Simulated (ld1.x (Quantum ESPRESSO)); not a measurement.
# A PAW potential for Au, from input to tests, part 2 of 2

Task: generate the file, and judge it by its errors in other configurations, its logarithmic derivatives, its ghosts and its cutoff.

ld1.x (Quantum ESPRESSO) 7.5; LDA (PZ), scalar-relativistic. The steps go on from the part before.

## 3. Transferability test

File Au.test.in:

```
 &input
   title='Au', zed=79., rel=1, dft='PZ', iswitch=2,
   config='[Xe] 4f14 5d10 6s1 6p0'
 /
 &test
   file_pseudo='Au.UPF', nconf=10,
   configts(1)='5s2 5p6 5d10 6s1 6p0',
   configts(2)='5s2 5p6 5d10 6s0 6p0',
   configts(3)='5s2 5p6 5d9 6s0 6p0',
   configts(4)='5s2 5p6 5d8 6s0 6p0',
   configts(5)='5s2 5p6 5d10 6s0 6p1',
   configts(6)='5s2 5p6 5d9 6s1 6p0',
   configts(7)='5s1 5p6 5d10 6s1 6p0',
   configts(8)='5s2 5p6 5d10 6s0.5 6p0',
   configts(9)='5s2 5p6 5d10 6s1 6p0', lsdts(9)=1,
   configts(10)='5s2 5p6 5d9 6s0 6p0', lsdts(10)=1
 /
```

Command:

```sh
$ ld1.x < Au.test.in > Au.test.out
```

Au.test.out, the pseudopotential blocks:

```text
     ---------------------- Testing the pseudopotential ----------------------

     Au
     scalar relativistic calculation

     atomic number is 79.00   valence charge is 19.00
     dft =SLA  PZ   NOGX NOGC   lsd =0 sic =0 latt =0  beta=0.20 tr2=1.0E-14
     mesh =1279 r(mesh) = 100.03820 xmin = -7.00 dx = 0.01250

     n l     nl             e AE (Ry)        e PS (Ry)    De AE-PS (Ry)
     1 0     5S   1( 2.00)       -7.99519       -7.99514       -0.00004
     2 1     5P   1( 6.00)       -4.41443       -4.41440       -0.00003
     3 2     5D   1(10.00)       -0.52309       -0.52307       -0.00002
     2 0     6S   1( 1.00)       -0.44762       -0.44761       -0.00001
     3 1     6P   1( 0.00)       -0.06516       -0.06517        0.00000

     eps = 1.0E-15  iter =  8

     Etot =  -38002.740594 Ry,  -19001.370297 Ha, -517053.626358 eV
     Etotps =  -941.474705 Ry,    -470.737352 Ha,  -12809.415913 eV

     Ekin =     464.085160 Ry,     232.042580 Ha,    6314.200263 eV
     Encl =    -935.554430 Ry,    -467.777215 Ha,  -12728.866468 eV
     Ehrt =     233.618226 Ry,     116.809113 Ha,    3178.537898 eV
     Ecxc =    -703.623661 Ry,    -351.811831 Ha,   -9573.287606 eV
     (Ecc =     -31.080712 Ry,     -15.540356 Ha,    -422.874631 eV)

     ---------------------- End of pseudopotential test ----------------------

     ---------------------- Testing the pseudopotential ----------------------

     Au
     [...]
     n l     nl             e AE (Ry)        e PS (Ry)    De AE-PS (Ry)
     1 0     5S   1( 2.00)       -8.62498       -8.62445       -0.00053
     2 1     5P   1( 6.00)       -5.04736       -5.04704       -0.00033
     3 2     5D   1(10.00)       -1.14806       -1.14797       -0.00008
     2 0     6S   1( 0.00)       -0.99979       -0.99981        0.00002
     3 1     6P   1( 0.00)       -0.50634       -0.50637        0.00003

     eps = 4.5E-16  iter = 12

     Etot =  -38002.022189 Ry,  -19001.011095 Ha, -517043.851962 eV
     Etotps =  -940.756028 Ry,    -470.378014 Ha,  -12799.637815 eV
     dEtot_ae =       0.718405 Ry
     dEtot_ps =       0.718677 Ry,   Delta E=      -0.000272 Ry

     [...]
     ---------------------- End of pseudopotential test ----------------------

     ---------------------- Testing the pseudopotential ----------------------

     Au
     [...]
     n l     nl             e AE (Ry)        e PS (Ry)    De AE-PS (Ry)
     1 0     5S   1( 2.00)       -9.58870       -9.58796       -0.00074
     2 1     5P   1( 6.00)       -5.99844       -5.99781       -0.00064
     3 2     5D   1( 9.00)       -2.03052       -2.03006       -0.00046
     2 0     6S   1( 0.00)       -1.70315       -1.70304       -0.00011
     3 1     6P   1( 0.00)       -1.08926       -1.08939        0.00013

     eps = 8.1E-15  iter = 12

     Etot =  -38000.441906 Ry,  -19000.220953 Ha, -517022.351110 eV
     Etotps =  -939.175799 Ry,    -469.587899 Ha,  -12778.137706 eV
     dEtot_ae =       2.298688 Ry
     dEtot_ps =       2.298906 Ry,   Delta E=      -0.000217 Ry

     [...]
     ---------------------- End of pseudopotential test ----------------------

     ---------------------- Testing the pseudopotential ----------------------

     Au
     [...]
     n l     nl             e AE (Ry)        e PS (Ry)    De AE-PS (Ry)
     1 0     5S   1( 2.00)      -10.66342      -10.66310       -0.00032
     2 1     5P   1( 6.00)       -7.05433       -7.05385       -0.00048
     3 2     5D   1( 8.00)       -3.00733       -3.00674       -0.00059
     2 0     6S   1( 0.00)       -2.47646       -2.47646       -0.00000
     3 1     6P   1( 0.00)       -1.75223       -1.75283        0.00060

     eps = 5.1E-15  iter = 17

     Etot =  -37997.930679 Ry,  -18998.965339 Ha, -516988.184126 eV
     Etotps =  -936.664528 Ry,    -468.332264 Ha,  -12743.970120 eV
     dEtot_ae =       4.809915 Ry
     dEtot_ps =       4.810177 Ry,   Delta E=      -0.000262 Ry

     [...]
     ---------------------- End of pseudopotential test ----------------------

     ---------------------- Testing the pseudopotential ----------------------

     Au
     [...]
     n l     nl             e AE (Ry)        e PS (Ry)    De AE-PS (Ry)
     1 0     5S   1( 2.00)       -8.15267       -8.15210       -0.00057
     2 1     5P   1( 6.00)       -4.57337       -4.57300       -0.00036
     3 2     5D   1(10.00)       -0.67520       -0.67508       -0.00011
     2 0     6S   1( 0.00)       -0.56243       -0.56241       -0.00002
     3 1     6P   1( 1.00)       -0.14804       -0.14806        0.00002

     eps = 5.2E-15  iter = 13

     Etot =  -38002.343813 Ry,  -19001.171907 Ha, -517048.227878 eV
     Etotps =  -941.077824 Ry,    -470.538912 Ha,  -12804.016078 eV
     dEtot_ae =       0.396781 Ry
     dEtot_ps =       0.396881 Ry,   Delta E=      -0.000100 Ry

     [...]
     ---------------------- End of pseudopotential test ----------------------

     ---------------------- Testing the pseudopotential ----------------------

     Au
     [...]
     n l     nl             e AE (Ry)        e PS (Ry)    De AE-PS (Ry)
     1 0     5S   1( 2.00)       -8.85944       -8.85917       -0.00027
     2 1     5P   1( 6.00)       -5.26861       -5.26826       -0.00034
     3 2     5D   1( 9.00)       -1.31792       -1.31756       -0.00036
     2 0     6S   1( 1.00)       -1.08260       -1.08250       -0.00010
     3 1     6P   1( 0.00)       -0.55912       -0.55919        0.00006

     eps = 7.7E-15  iter = 18

     Etot =  -38001.831099 Ry,  -19000.915549 Ha, -517041.252042 eV
     Etotps =  -940.565332 Ry,    -470.282666 Ha,  -12797.043275 eV
     dEtot_ae =       0.909495 Ry
     dEtot_ps =       0.909372 Ry,   Delta E=       0.000123 Ry

     [...]
     ---------------------- End of pseudopotential test ----------------------

     ---------------------- Testing the pseudopotential ----------------------

     Au
     [...]
     n l     nl             e AE (Ry)        e PS (Ry)    De AE-PS (Ry)
     1 0     5S   1( 1.00)       -9.05146       -9.05250        0.00104
     2 1     5P   1( 6.00)       -5.42165       -5.42217        0.00053
     3 2     5D   1(10.00)       -1.39628       -1.39614       -0.00015
     2 0     6S   1( 1.00)       -1.09449       -1.09403       -0.00046
     3 1     6P   1( 0.00)       -0.56187       -0.56227        0.00040

     eps = 2.7E-15  iter = 15

     Etot =  -37994.238615 Ry,  -18997.119308 Ha, -516937.951044 eV
     Etotps =  -932.965778 Ry,    -466.482889 Ha,  -12693.646065 eV
     dEtot_ae =       8.501979 Ry
     dEtot_ps =       8.508927 Ry,   Delta E=      -0.006948 Ry

     [...]
     ---------------------- End of pseudopotential test ----------------------

     ---------------------- Testing the pseudopotential ----------------------

     Au
     [...]
     n l     nl             e AE (Ry)        e PS (Ry)    De AE-PS (Ry)
     1 0     5S   1( 2.00)       -8.29894       -8.29867       -0.00027
     2 1     5P   1( 6.00)       -4.71984       -4.71967       -0.00017
     3 2     5D   1(10.00)       -0.82550       -0.82546       -0.00004
     2 0     6S   1( 0.50)       -0.71616       -0.71616        0.00001
     3 1     6P   1( 0.00)       -0.27471       -0.27472        0.00001

     eps = 1.7E-16  iter = 13

     Etot =  -38002.450479 Ry,  -19001.225240 Ha, -517049.679143 eV
     Etotps =  -941.184478 Ry,    -470.592239 Ha,  -12805.467177 eV
     dEtot_ae =       0.290115 Ry
     dEtot_ps =       0.290227 Ry,   Delta E=      -0.000112 Ry

     [...]
     ---------------------- End of pseudopotential test ----------------------

     ---------------------- Testing the pseudopotential ----------------------

     Au
     [...]
     n l     nl             e AE (Ry)        e PS (Ry)    De AE-PS (Ry)
     1 0     5S   1( 1.00)       -7.99395       -7.99388       -0.00007
     2 1     5P   1( 3.00)       -4.41409       -4.41405       -0.00005
     3 2     5D   1( 5.00)       -0.52987       -0.52986       -0.00001
     2 0     6S   1( 1.00)       -0.46498       -0.46497       -0.00001
     3 1     6P   1( 0.00)       -0.07670       -0.07670        0.00000
     1 0     5S   2( 1.00)       -7.99235       -7.99233       -0.00002
     2 1     5P   2( 3.00)       -4.41079       -4.41077       -0.00002
     3 2     5D   2( 5.00)       -0.51228       -0.51226       -0.00002
     2 0     6S   2( 0.00)       -0.42529       -0.42529       -0.00001
     3 1     6P   2( 0.00)       -0.04980       -0.04981        0.00001

     eps = 1.4E-15  iter = 13

     Etot =  -38002.750419 Ry,  -19001.375209 Ha, -517053.760025 eV
     Etotps =  -941.484534 Ry,    -470.742267 Ha,  -12809.549653 eV
     dEtot_ae =      -0.009824 Ry
     dEtot_ps =      -0.009830 Ry,   Delta E=       0.000005 Ry

     [...]
     ---------------------- End of pseudopotential test ----------------------

     ---------------------- Testing the pseudopotential ----------------------

     Au
     [...]
     n l     nl             e AE (Ry)        e PS (Ry)    De AE-PS (Ry)
     1 0     5S   1( 1.00)       -9.60468       -9.60387       -0.00082
     2 1     5P   1( 3.00)       -6.01742       -6.01667       -0.00074
     3 2     5D   1( 5.00)       -2.05044       -2.04990       -0.00054
     2 0     6S   1( 0.00)       -1.71487       -1.71478       -0.00009
     3 1     6P   1( 0.00)       -1.09631       -1.09646        0.00014
     1 0     5S   2( 1.00)       -9.57102       -9.57039       -0.00063
     2 1     5P   2( 3.00)       -5.97770       -5.97719       -0.00051
     3 2     5D   2( 4.00)       -2.00893       -2.00856       -0.00036
     2 0     6S   2( 0.00)       -1.69042       -1.69030       -0.00011
     3 1     6P   2( 0.00)       -1.08158       -1.08170        0.00012

     eps = 1.2E-15  iter = 15

     Etot =  -38000.452273 Ry,  -19000.226136 Ha, -517022.492159 eV
     Etotps =  -939.186133 Ry,    -469.593067 Ha,  -12778.278317 eV
     dEtot_ae =       2.288321 Ry
     dEtot_ps =       2.288571 Ry,   Delta E=      -0.000250 Ry

     [...]
     ---------------------- End of pseudopotential test ----------------------
```

Energies count from the reference configuration 5s2 5p6 5d10 6s1 6p0; the error is all-electron less pseudo. Spin-polarised rows fill open shells by Hund's rule and count from the unpolarised reference.

```csv
valence configuration,charge,ΔE all-electron (eV),error AE − PS (meV)
5s2 5p6 5d10 6s0 6p0,+1,9.774,-3.7
5s2 5p6 5d9 6s0 6p0,+2,31.275,-3.0
5s2 5p6 5d8 6s0 6p0,+3,65.442,-3.6
5s2 5p6 5d10 6s0 6p1,0,5.398,-1.4
5s2 5p6 5d9 6s1 6p0,+1,12.374,+1.7
5s1 5p6 5d10 6s1 6p0,+1,115.675,-95
5s2 5p6 5d10 6s0.5 6p0,+0.5,3.947,-1.5
5s2 5p6 5d10 6s1 6p0 (spin-polarised),0,-0.134,+0.1
5s2 5p6 5d9 6s0 6p0 (spin-polarised),+2,31.134,-3.4
```

## 4. Scattering by logarithmic derivatives

Taken from the files of the generation run. The phase is arctan(r·u′/u) with u = r·R, unwrapped, with energies in Ry. A pole is an energy at which the radial function vanishes at the test radius. The pseudo phase is shifted by a multiple of π to meet the all-electron one at the reference energy. Levels narrower than the energy grid can be missing from the poles. Left out: p, where the overlap operator is not positive , so their phases aren't trusted. The last column is the largest difference on the grid between −1 and +1 Ry.

```tsv
channel	radius (bohr)	reference (Ry)	poles AE	poles PS	window around the reference with phases within 0.05 rad (Ry)	largest difference near zero (rad)
s	2.14	-0.45	-7.94, 4.12	-7.94, 4.01	the whole range	0.001
d	2.14	-0.52	0.38	0.38	the whole range	0.003
```

Phases (rad) along the scan:

```
E (Ry)    d AE    d PS    s AE    s PS
-10.00   1.421   1.421   1.404   1.404
 -9.52   1.418   1.417   1.396   1.396
 -9.04   1.413   1.413   1.386   1.386
 -8.56   1.409   1.408   1.364   1.364
 -8.08   1.404   1.403   0.961   0.961
 -7.60   1.398   1.398  -1.717  -1.717
 -7.12   1.392   1.391  -1.745  -1.745
 -6.64   1.385   1.385  -1.760  -1.760
 -6.16   1.377   1.377  -1.773  -1.773
 -5.68   1.369   1.368  -1.786  -1.786
 -5.20   1.358   1.357  -1.800  -1.800
 -4.72   1.346   1.345  -1.817  -1.817
 -4.24   1.331   1.329  -1.836  -1.836
 -3.76   1.312   1.311  -1.860  -1.860
 -3.28   1.287   1.286  -1.890  -1.890
 -2.80   1.253   1.251  -1.929  -1.929
 -2.32   1.200   1.198  -1.983  -1.983
 -1.84   1.107   1.104  -2.062  -2.062
 -1.36   0.884   0.881  -2.189  -2.189
 -0.88   0.025   0.023  -2.416  -2.416
 -0.40  -1.167  -1.167  -2.857  -2.857
  0.08  -1.483  -1.484  -3.523  -3.524
  0.56  -1.608  -1.609  -4.031  -4.032
  1.04  -1.682  -1.684  -4.297  -4.298
  1.52  -1.741  -1.743  -4.442  -4.444
  2.00  -1.797  -1.799  -4.532  -4.534
  2.48  -1.860  -1.862  -4.593  -4.595
  2.96  -1.941  -1.943  -4.637  -4.640
  3.44  -2.059  -2.061  -4.672  -4.676
  3.92  -2.258  -2.260  -4.701  -4.707
  4.40  -2.638  -2.638  -4.726  -4.735
  4.88  -3.287  -3.288  -4.749  -4.764
```

## 5. Cutoff and ghost test in a Bessel basis

A separate test, outside the generator: the pseudo-atom's Hamiltonian at the reference potential is diagonalised in spherical Bessel functions j_l(qr) that vanish at 20 bohr, with q² up to the cutoff.

No cutoffs are read. The overlap operator is not positive in p (lowest eigenvalue -0.062), so the test is not defined there. The ghost test is not conclusive.

## 6. Summary of results

The summary covers parts 1 to 2.

| quantity | value |
| --- | --- |
| cutoffs | not determined |
| bound ghosts | not determined |
| largest test error (AE − PS), unpolarised tests | -95 meV, for 5s1 5p6 5d10 6s1 6p0 |
| largest phase difference near zero energy, channels read | 0.003 rad |
| lowest eigenvalue of the overlap (Bessel basis) | -0.062 (p) |

In words: The overlap operator is not positive definite in p, so a plane-wave run would break down once the basis is large enough. The worst unpolarised test, 5s1 5p6 5d10 6s1 6p0, is off by 95 meV on 115.7 eV; by total energies transferability rates as fair. That test lies far up in energy; among those under 40 eV, nearer to bonding, the largest error is 3.7 meV. No cutoffs are read. Ghosts could not be judged. Near zero energy the phases of the channels with partial waves that could be evaluated agree within 0.003 rad. These are tests on the free atom; a crystal test is still owed.

Time and hardware: the run behind this took 3.5 s on one thread (processor not recorded).
